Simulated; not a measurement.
# NaNiO2: the cost of one run

Computed with an electronic-structure code (DFT PBE+U (U_eff = 6.2 eV on Ni 3d), scalar-relativistic, plane waves, PAW, unless a step's input says otherwise).

These runs use a low cutoff (300 eV) and a coarse mesh on purpose, to show what cheap settings give: their numbers aren't properties of the material.

### 1 The starting structure

The structure is monoclinic, space group C2/m (No. 12). Conventional cell: a = 5.330 Å, b = 2.860 Å, c = 5.590 Å, α = 90.00°, β = 110.50°, γ = 90.00°. Na (site symmetry 2/m) is surrounded by 6 O at 2.29 to 2.34 Å. Ni (site symmetry 2/m) has 6 O at 1.95 to 2.17 Å as nearest neighbours. O (site symmetry m) has 3 Ni at 1.95 to 2.17 Å and 3 Na at 2.29 to 2.34 Å as nearest neighbours.

Cell or atoms stand a little off a more symmetric structure (R-3m at a tolerance of 0.3 Å), so results at this geometry aren't those of that ideal crystal.

Coordinates:

```xyz
4
Lattice="2.6650 -1.4300 0.0000 2.6650 1.4300 0.0000 -1.9577 0.0000 5.2360" Properties=species:S:1:pos:R:3 pbc="T T T"
Na    1.6862    0.0000    2.6180
Ni    0.0000    0.0000    0.0000
O    -0.0746    0.0000    4.1626
O     3.4469    0.0000    1.0734
```

The moments start at Ni 3.00 μB.

### 2 First run, at the start cell

Input file input.yaml:

```yaml
crystal:
  lattice:
    - [2.665, -1.43, 0.0]
    - [2.665, 1.43, 0.0]
    - [-1.9576592612, 0.0, 5.2359975379]
  atoms:
    - { symbol: Na, position: [0.5, 0.5, 0.5] }
    - { symbol: Ni, position: [0.0, 0.0, 0.0], spin: 3.0 }
    - { symbol: O, position: [0.278, 0.278, 0.795] }
    - { symbol: O, position: [0.722, 0.722, 0.205] }
basis:
  ecutwfc: 300
  ecutrho_ratio: 4
kpoints:
  mp_grid: { grid: [6, 6, 3] }
hamiltonian:
  xc: pbe
  hubbard: { sites: [{ species: Ni, l: d, u_eff: 6.2 }] }
scf:
  occupations: { method: gaussian, width: 0.05 }
output:
  forces: true
  stress: true
  eigenvalues: true
  populations: true
  hubbard: { sites: [{ species: Ni, l: d }] }
magnetization:
  spin_polarized: true
```

On the command line:

```sh
$ dft run input.yaml --threads 2 --pin off --max-ram 5120MiB --backend cpu --events-out ev --progress --plain --runs-dir out
```

What time and memory should one allow on 2 threads of AMD EPYC 9R14 (Zen 4), shared host?

About 3.7 s, with a peak of 0.48 GiB.
